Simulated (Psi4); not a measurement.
# C2H3AlF2 (SMILES C=[CH][Al]([F])[F]): HF/3-21G

What is the energy change on altering one bond length of C2H3AlF2 at HF/3-21G? 

Program for the calculation: Psi4 1.11.

## Step 1: The structure to begin with

C2H3AlF2: 8 atoms, total charge 0, spin state singlet. As SMILES, `C=[CH][Al]([F])[F]`. The shape is that of a PBE0-D4/def2-TZVP optimisation.

Bond lengths: C1–C2 1.335 Å, C2–Al3 1.916 Å, Al3–F4 1.642 Å, Al3–F5 1.643 Å, C1–H6 1.087 Å, C1–H7 1.088 Å, C2–H8 1.089 Å. Angles: C1–C2–Al3 120.5°, C2–Al3–F4 122.8°, C2–Al3–F5 119.7°, F4–Al3–F5 117.5°, C1–C2–H8 117.7°, Al3–C2–H8 121.8°, C2–C1–H6 122.1°, C2–C1–H7 122.3°, H6–C1–H7 115.6°.

## Step 2: The energy at HF/3-21G

c2h3alf2.xyz

```xyz
8
C2H3AlF2
C      0.445300     0.001300     1.323800
C     -0.228200    -0.569400     0.322600
Al    -0.280600     0.251400    -1.407900
F     -1.090500    -0.401900    -2.677800
F      0.509600     1.669800    -1.660300
H      0.981300     0.938700     1.198400
H      0.494600    -0.438800     2.317600
H     -0.739400    -1.508200     0.528100
```

c2h3alf2_ase.py

```python
import numpy as np
from ase.calculators.psi4 import Psi4
from ase.io import read

atoms = read('c2h3alf2.xyz')
calc = Psi4(atoms=atoms, method='hf', basis='3-21G', memory='2200MB', num_threads=1, charge=0, multiplicity=1, label='psi4-calc')
calc.psi4.set_options({'puream': True, 'e_convergence': 1e-09, 'd_convergence': 1e-08, 'scf_type': 'pk'})
atoms.calc = calc

print(f'energy: {atoms.get_potential_energy():.6f} eV')
```

Command:

```sh
$ python c2h3alf2_ase.py
```

psi4-calc.dat:

```text
[...]
  Running in c1 symmetry.
[...]
  Nuclear repulsion =  202.225490550391129
[...]
  Multiplicity = 1
[...]
  Nalpha       = 23
  Nbeta        = 23
[...]
    Number of basis functions: 55
[...]
   @RHF iter   1:  -515.48915160421836   -1.49350e+00   9.58288e-03 DIIS/ADIIS
[...]
   @RHF iter  12:  -515.59598795866350   -2.27374e-12   5.06517e-09 DIIS
[...]
    Orbital Energies [Eh]
    ---------------------
    Doubly Occupied:
       1A    -58.110068     2A    -26.101038     3A    -26.100532
       4A    -11.204796     5A    -11.174807     6A     -4.914210
       7A     -3.220100     8A     -3.219148     9A     -3.217876
      10A     -1.519864    11A     -1.509967    12A     -1.048270
      13A     -0.787502    14A     -0.668758    15A     -0.644824
      16A     -0.616285    17A     -0.607350    18A     -0.605596
      19A     -0.581469    20A     -0.577811    21A     -0.572648
      22A     -0.451943    23A     -0.400844
[...]
  @RHF Final Energy:  -515.59598795866350
   => Energetics <=
    Nuclear Repulsion Energy =            202.2254905503911289
    One-Electron Energy =               -1119.9315446495595552
    Two-Electron Energy =                 402.1100661405048982
    Total Energy =                       -515.5959879586634997
[...]
 Multipole Moments:
 ------------------------------------------------------------------------------------
     Multipole            Electronic (a.u.)      Nuclear  (a.u.)        Total (a.u.)
 ------------------------------------------------------------------------------------
 L = 1.  Multiply by 2.5417464519 to convert [e a0] to [Debye]
 Dipole X            :         -1.3904290            1.4983895            0.1079605
 Dipole Y            :          2.0251771           -2.3740520           -0.3488749
 Dipole Z            :         -8.1860678            9.1874944            1.0014265
 Magnitude           :                                                    1.0659382
[...]
```

On the terminal:

```text
energy: -14030.081461 eV
```

Run time: 2.8 s. Hardware: 1 thread of AMD EPYC 7R43 (Zen 3), shared host; peak memory 0.2 GiB.

## Step 3: The distorted shape, same level

c2h3alf2.xyz

```xyz
8
C2H3AlF2
C      0.177309    -0.467385     1.386498
C     -0.496191    -1.038085     0.385298
Al    -0.548591    -0.217285    -1.345202
F     -1.358491    -0.870585    -2.615102
F      0.241609     1.201115    -1.597602
H      0.981300     0.938700     1.198400
H      0.226609    -0.907485     2.380298
H     -1.007391    -1.976885     0.590798
```

calc.py

```python
import psi4

psi4.set_memory('2200 MB')
psi4.set_num_threads(1)
psi4.core.set_output_file('c2h3alf2.out', False)

with open('c2h3alf2.xyz') as f:
    atoms = ''.join(f.readlines()[2:])
mol = psi4.geometry('0 1\n' + atoms + 'symmetry c1\nno_reorient\nno_com')

options = {'basis': '3-21G', 'puream': True, 'e_convergence': 1e-09, 'd_convergence': 1e-08, 'scf_type': 'pk'}
psi4.set_options(options)

e_tot, wfn = psi4.energy("hf", molecule=mol, return_wfn=True)
psi4.oeprop(wfn, "WIBERG_LOWDIN_INDICES", "MAYER_INDICES", "LOWDIN_CHARGES")
print(f'hf energy: {e_tot:.10f} Eh')
for k, v in sorted(psi4.core.scalar_variables().items()):
    print(f'{k:45s} {v:18.10f}')
```

Command:

```sh
$ python calc.py
```

c2h3alf2.out:

```text
[...]
  Running in c1 symmetry.
[...]
  Nuclear repulsion =  200.738402300069311
[...]
  Multiplicity = 1
[...]
  Nalpha       = 23
  Nbeta        = 23
[...]
    Number of basis functions: 55
[...]
   @RHF iter   1:  -515.39610316003336   -1.65848e+00   9.68371e-03 DIIS/ADIIS
[...]
   @RHF iter  12:  -515.50906900449206   -3.06954e-12   6.14511e-09 DIIS
[...]
    Orbital Energies [Eh]
    ---------------------
    Doubly Occupied:
       1A    -58.113502     2A    -26.102698     3A    -26.099527
       4A    -11.252990     5A    -11.181177     6A     -4.917067
       7A     -3.223079     8A     -3.222019     9A     -3.220854
      10A     -1.520291    11A     -1.509934    12A     -1.045615
      13A     -0.761993    14A     -0.661225    15A     -0.642735
      16A     -0.613701    17A     -0.608528    18A     -0.605843
      19A     -0.581502    20A     -0.577895    21A     -0.516926
      22A     -0.421287    23A     -0.406939
[...]
  @RHF Final Energy:  -515.50906900449206
   => Energetics <=
    Nuclear Repulsion Energy =            200.7384023000693105
    One-Electron Energy =               -1116.8802929150836007
    Two-Electron Energy =                 400.6328216105222282
    Total Energy =                       -515.5090690044920620
[...]
 Multipole Moments:
 ------------------------------------------------------------------------------------
     Multipole            Electronic (a.u.)      Nuclear  (a.u.)        Total (a.u.)
 ------------------------------------------------------------------------------------
 L = 1.  Multiply by 2.5417464519 to convert [e a0] to [Debye]
 Dipole X            :         35.7228789          -35.7090113            0.0138676
 Dipole Y            :         19.9717942          -20.4627576           -0.4909634
 Dipole Z            :         77.7066736          -76.7260743            0.9805993
 Magnitude           :                                                    1.0967280
[...]
```

Standard output:

```text
hf energy: -515.5090690045 Eh
CURRENT ENERGY                                   -515.5090690045
CURRENT REFERENCE ENERGY                         -515.5090690045
DD SOLVATION ENERGY                                 0.0000000000
HF KINETIC ENERGY                                 513.9562437346
HF POTENTIAL ENERGY                             -1029.4653127391
HF TOTAL ENERGY                                  -515.5090690045
HF VIRIAL RATIO                                     2.0030213180
NUCLEAR REPULSION ENERGY                          200.7384023001
ONE-ELECTRON ENERGY                             -1116.8802929151
PCM POLARIZATION ENERGY                             0.0000000000
PE ENERGY                                           0.0000000000
SCF ITERATION ENERGY                             -515.5090690045
SCF ITERATIONS                                     12.0000000000
SCF TOTAL ENERGY                                 -515.5090690045
TWO-ELECTRON ENERGY                               400.6328216105
```

Wall time 3 s (1 thread of AMD EPYC 7R43 (Zen 3), shared host); peak memory 0.19 GiB.

## Step 4: What came out

Level: HF/3-21G.

| quantity | value |
| --- | --- |
| first shape: total energy | -515.59599 Eh |
| first shape: dipole moment | 2.71 D |
| first shape: HOMO energy | -10.91 eV |
| first shape: LUMO energy | 2.15 eV |
| first shape: HOMO–LUMO gap | 13.06 eV |
| distorted shape: total energy | -515.50907 Eh |
| distorted shape: dipole moment | 2.79 D |
| distorted shape: HOMO energy | -11.07 eV |
| distorted shape: LUMO energy | 2.13 eV |
| distorted shape: HOMO–LUMO gap | 13.20 eV |
| energy change with the C1–H6 bond stretched from 1.087 to 1.631 Å | 2.365 eV |

**Reading.** With the C1–H6 bond stretched from 1.087 to 1.631 Å the energy rises by 2.37 eV (228 kJ/mol). The first shape isn't relaxed at this level, so the change isn't measured from a minimum. With no_com the log's rotational constants are taken about the origin, not the centre of mass, so they aren't the molecule's.
